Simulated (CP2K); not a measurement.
# PM6 run of CH3BFO (SMILES CB([O])F), part 2 of 2

CP2K 2026.2.

## 3. The quartet at the same level

File molecule.pdb:

```
HETATM    1 C    MOL A   1      -0.131   0.670  -0.105  1.00  0.00           C
HETATM    2 B    MOL A   1       0.185  -0.853   0.123  1.00  0.00           B
HETATM    3 O    MOL A   1       0.718  -1.194   1.301  1.00  0.00           O
HETATM    4 F    MOL A   1      -0.060  -1.775  -0.803  1.00  0.00           F
HETATM    5 H    MOL A   1       0.119   1.306   0.743  1.00  0.00           H
HETATM    6 H    MOL A   1       0.429   1.009  -0.981  1.00  0.00           H
HETATM    7 H    MOL A   1      -1.198   0.770  -0.323  1.00  0.00           H
END
```

File calc.inp:

```
&GLOBAL
   PROJECT_NAME calc
   RUN_TYPE ENERGY_FORCE
   PRINT_LEVEL MEDIUM
&END GLOBAL
&FORCE_EVAL
   METHOD QUICKSTEP
   &DFT
      MULTIPLICITY 4
      LSD T
      &QS
         METHOD PM6
         EPS_DEFAULT 1.0E-10
         &SE
            &COULOMB
               CUTOFF [angstrom] 50
               RC_RANGE [angstrom] 0
            &END COULOMB
            &EXCHANGE
               CUTOFF [angstrom] 50
               RC_RANGE [angstrom] 0
            &END EXCHANGE
         &END SE
      &END QS
      &POISSON
         PERIODIC NONE
         POISSON_SOLVER ANALYTIC
      &END POISSON
      &SCF
         SCF_GUESS ATOMIC
         EPS_SCF 1.0E-07
         MAX_SCF 80
         ADDED_MOS 4
         &DIAGONALIZATION
            ALGORITHM STANDARD
         &END DIAGONALIZATION
         &MIXING
            METHOD DIRECT_P_MIXING
            ALPHA 0.4
         &END MIXING
      &END SCF
      &PRINT
         &MOMENTS
            PERIODIC F
            REFERENCE COM
            MAX_MOMENT 1
         &END MOMENTS
         &MO ON
            ENERGIES T
            OCCUPATION_NUMBERS T
            NDIGITS 6
            &EACH
               QS_SCF 0
            &END EACH
            ADD_LAST NUMERIC
         &END MO
         &HIRSHFELD OFF
         &END HIRSHFELD
      &END PRINT
   &END DFT
   &SUBSYS
      &CELL
         ABC 11.9 13.1 12.3
         PERIODIC NONE
      &END CELL
      &TOPOLOGY
         COORD_FILE_NAME molecule.pdb
         COORD_FILE_FORMAT PDB
         CONN_FILE_FORMAT OFF
         &CENTER_COORDINATES
         &END CENTER_COORDINATES
      &END TOPOLOGY
   &END SUBSYS
   &PRINT
      &FORCES ON
      &END FORCES
   &END PRINT
&END FORCE_EVAL
```

Started as:

```bash
$ OMP_NUM_THREADS=1 cp2k.psmp calc.inp > calc.out
```

The log of the run:

```text
CP2K| version string:                                       CP2K version 2026.2
 CP2K| Input file name                                                  calc.inp

 GLOBAL| Basis set file name                                           BASIS_SET
 GLOBAL| Potential file name                                           POTENTIAL
 GLOBAL| Coordinate file name                                       molecule.pdb
 GLOBAL| Method name                                                        CP2K
 GLOBAL| Project name                                                       calc
 GLOBAL| Run type                                                   ENERGY_FORCE
 GLOBAL| FFT library                                                       FFTW3
 GLOBAL| Diagonalization library                                       ScaLAPACK
 GLOBAL| Global print level                                               MEDIUM
 GLOBAL| Total number of message passing processes                             1
 GLOBAL| Number of threads for this process                                    1
 GLOBAL| CPU model name                                 Intel(R) Xeon(R) 6975P-C

 CELL| Volume [angstrom^3]:                                          1917.447000
 CELL| Vector a [angstrom]:      11.900     0.000     0.000   |a| =    11.900000
 CELL| Vector b [angstrom]:       0.000    13.100     0.000   |b| =    13.100000
 CELL| Vector c [angstrom]:       0.000     0.000    12.300   |c| =    12.300000
 CELL| Angle (b,c), alpha [degree]:                                    90.000000
 CELL| Angle (a,c), beta  [degree]:                                    90.000000
 CELL| Angle (a,b), gamma [degree]:                                    90.000000
 CELL| Numerically orthorhombic:                                             YES
 CELL| Periodicity                                                          NONE

                                   2008 - 2015

 SEMIEMPIRICAL|                             Coulomb Integral cutoff/taper values
 SEMIEMPIRICAL| Cutoff [a.u.]                                             94.486
 SEMIEMPIRICAL| Taper  [a.u.]                                             94.486
 SEMIEMPIRICAL| Range  [a.u.]                                              0.000

 SEMIEMPIRICAL|                            Exchange Integral cutoff/taper values
 SEMIEMPIRICAL| Cutoff [a.u.]                                             94.486
 SEMIEMPIRICAL| Taper  [a.u.]                                             94.486
 SEMIEMPIRICAL| Range  [a.u.]                                              0.000

 ATOMIC KIND INFORMATION

  1. Atomic kind: C                                     Number of atoms:       1

     Orbital Basis Set                                             Carbon_STO-6G

       Number of orbital shell sets:                                           2
       Number of orbital shells:                                               2
       Number of primitive Cartesian functions:                               12
       Number of Cartesian basis functions:                                    4
       Number of spherical basis functions:                                    4
       Norm type:                                                              2

     AE Potential information for                                         Carbon
       Gaussian exponent of the core charge distribution:               3.373250
       Electronic configuration (s p d ...):                       2   2   0   0

  2. Atomic kind: B                                     Number of atoms:       1

     Orbital Basis Set                                              Boron_STO-6G

       Number of orbital shell sets:                                           2
       Number of orbital shells:                                               2
       Number of primitive Cartesian functions:                               12
       Number of Cartesian basis functions:                                    4
       Number of spherical basis functions:                                    4
       Norm type:                                                              2

     AE Potential information for                                          Boron
       Gaussian exponent of the core charge distribution:               2.974420
       Electronic configuration (s p d ...):                       2   1   0   0

  3. Atomic kind: O                                     Number of atoms:       1

     Orbital Basis Set                                             Oxygen_STO-6G

       Number of orbital shell sets:                                           2
       Number of orbital shells:                                               2
       Number of primitive Cartesian functions:                               12
       Number of Cartesian basis functions:                                    4
       Number of spherical basis functions:                                    4
       Norm type:                                                              2

     AE Potential information for                                         Oxygen
       Gaussian exponent of the core charge distribution:               3.753049
       Electronic configuration (s p d ...):                       2   4   0   0

  4. Atomic kind: F                                     Number of atoms:       1

     Orbital Basis Set                                           Fluorine_STO-6G

[... 102 lines left out ...]
  Step     Update method      Time    Convergence         Total energy    Change
[... 67 lines left out ...]
  *** SCF run converged in    68 steps ***

  Core-core repulsion energy [eV]:                           1260.62765179775533
  Core Hamiltonian energy [eV]:                             -1593.89006532914959
  Two-electron integral energy [eV]:                        -1287.59724917623726
  Electronic energy [eV]:                                   -2237.68868991726822

  Total energy [eV]:                                         -977.06103811951311

  Atomic reference energy [eV]:                               977.23887914955935
  Heat of formation [kcal/mol]:                                 4.10111190478442

 MO| ALPHA EIGENVALUES AND OCCUPATION NUMBERS
 MO|
 MO|  Index      Eigenvalue [a.u.]        Eigenvalue [eV]             Occupation
 MO|      1              -1.495078             -40.683132               1.000000
 MO|      2              -1.339539             -36.450723               1.000000
 MO|      3              -0.915238             -24.904894               1.000000
[... 13 lines of this table left out ...]
 MO|     17               0.213658               5.813923               0.000000
 MO| Sum:                                                              13.000000
 MO| E(Fermi):           -0.232542 a.u.         -6.327797 eV
 MO| Band gap:            0.253861 a.u.          6.907918 eV

 MO| BETA EIGENVALUES AND OCCUPATION NUMBERS
 MO|
 MO|  Index      Eigenvalue [a.u.]        Eigenvalue [eV]             Occupation
 MO|      1              -1.485489             -40.422218               1.000000
 MO|      2              -0.994006             -27.048292               1.000000
 MO|      3              -0.905705             -24.645486               1.000000
[... 10 lines of this table left out ...]
 MO|     14               0.096684               2.630909               0.000000
 MO| Sum:                                                              10.000000
 MO| E(Fermi):           -0.422287 a.u.        -11.491018 eV
 MO| Band gap:            0.294781 a.u.          8.021390 eV

 POPULATION ANALYSIS

 # Atom  Element  Kind  Atomic population (alpha,beta)   Net charge  Spin moment
      1     C        1           2.443910     2.151175    -0.595085     0.292735
      2     B        2           1.738452     1.304751    -0.043203     0.433701
      3     O        3           3.903279     1.722475     0.374246     2.180804
      4     F        4           3.675495     3.571447    -0.246941     0.104048
      5     H        5           0.416473     0.426620     0.156907    -0.010148
      6     H        5           0.411197     0.411751     0.177052    -0.000554
      7     H        5           0.411195     0.411781     0.177024    -0.000586
 # Total charge and spin        13.000000    10.000000     0.000000

 SE_DIPOLE| Dipole type                                             non-periodic
 SE_DIPOLE| Moment [a.u.]          -0.22705811      -0.40931007      -0.69798733
 SE_DIPOLE| Moment [Debye]         -0.57712409      -1.04036232      -1.77410666
 SE_DIPOLE| Derivative [a.u.]       0.00000000       0.00000000       0.00000000

 ENERGY| Total FORCE_EVAL ( QS ) energy [hartree]            -35.906334028069026

 FORCES| Atomic forces [hartree/bohr]
 FORCES|   Atom     x               y               z               |f|
 FORCES|      1 -4.28546545E-03  1.86003029E-02 -3.72918240E-03   1.94484777E-02
 FORCES|      2 -5.52602114E-02  1.83153757E-02 -1.28263226E-01   1.40856661E-01
 FORCES|      3  6.17753700E-02 -3.51444622E-02  1.38107217E-01   1.55322030E-01
[... 4 lines of this table left out ...]
 FORCES| Sum    -1.38777878E-17  6.24500451E-16 -5.55111512E-16
 FORCES| Total atomic force                                       8.35668713E-16

 MEMORY| Estimated peak process memory [MiB]                                 187

 -------------------------------------------------------------------------------
 ----                             MULTIGRID INFO                            ----
 -------------------------------------------------------------------------------
 total grid count     :          2970              cutoff [a.u.]            1.00

 -------------------------------------------------------------------------------
 -                                                                             -
 -                                T I M I N G                                  -
 -                                                                             -
 -------------------------------------------------------------------------------
 SUBROUTINE                       CALLS  ASD         SELF TIME        TOTAL TIME
                                MAXIMUM       AVERAGE  MAXIMUM  AVERAGE  MAXIMUM
 CP2K                                 1  1.0    0.005    0.005    0.219    0.219
 qs_forces                            1  2.0    0.000    0.000    0.207    0.207
 qs_energies                          1  3.0    0.000    0.000    0.204    0.204
 scf_env_do_scf                       1  4.0    0.000    0.000    0.202    0.202
 scf_env_do_scf_inner_loop           68  5.0    0.004    0.004    0.202    0.202
 qs_scf_new_mos                      68  6.0    0.001    0.001    0.158    0.158
 calculate_dm_sparse                136  7.0    0.001    0.001    0.089    0.089
 cp_dbcsr_plus_fm_fm_t              136  8.0    0.002    0.002    0.088    0.088
 dbcsr_multiply_generic             136  9.0    0.004    0.004    0.064    0.064
 make_m2s                           272 10.0    0.002    0.002    0.034    0.034
 qs_ks_update_qs_env                 68  6.0    0.000    0.000    0.034    0.034
 rebuild_ks_matrix                   69  7.0    0.000    0.000    0.033    0.033
 build_se_fock_matrix                69  8.0    0.001    0.001    0.033    0.033
 eigensolver_simple                 136  7.0    0.003    0.003    0.028    0.028
 dbcsr_complete_redistribute        408  9.3    0.011    0.011    0.027    0.027
 -------------------------------------------------------------------------------

 -------------------------------------------------------------------------------
```

It took 1.2 s on 1 thread of Intel Xeon 6975P-C (Granite Rapids), shared host; peak memory 0.19 GiB.

## 4. Outcome

What follows sums up all 2 parts.

Level: PM6.

```
                                          quantity            value
                             doublet: total energy     -36.09903 Eh
                            doublet: dipole moment           1.85 D
       doublet: HOMO energy (highest over α and β)        -11.84 eV
                        doublet: heat of formation  -116.8 kcal/mol
                 doublet: largest force on an atom       0.433 eV/Å
                             quartet: total energy     -35.90633 Eh
                            quartet: dipole moment           2.14 D
       quartet: HOMO energy (highest over α and β)         -6.33 eV
        quartet: LUMO energy (lowest over α and β)         -3.47 eV
quartet: heat of formation at this unrelaxed shape     4.1 kcal/mol
                 quartet: largest force on an atom       7.987 eV/Å
  vertical energy of the quartet above the doublet         5.243 eV
```

**Reading.** At this shape the quartet lies 5.24 eV (506 kJ/mol) above the doublet. The largest force (doublet) is 0.43 eV/Å: the shape isn't a stationary point for this species at this level.
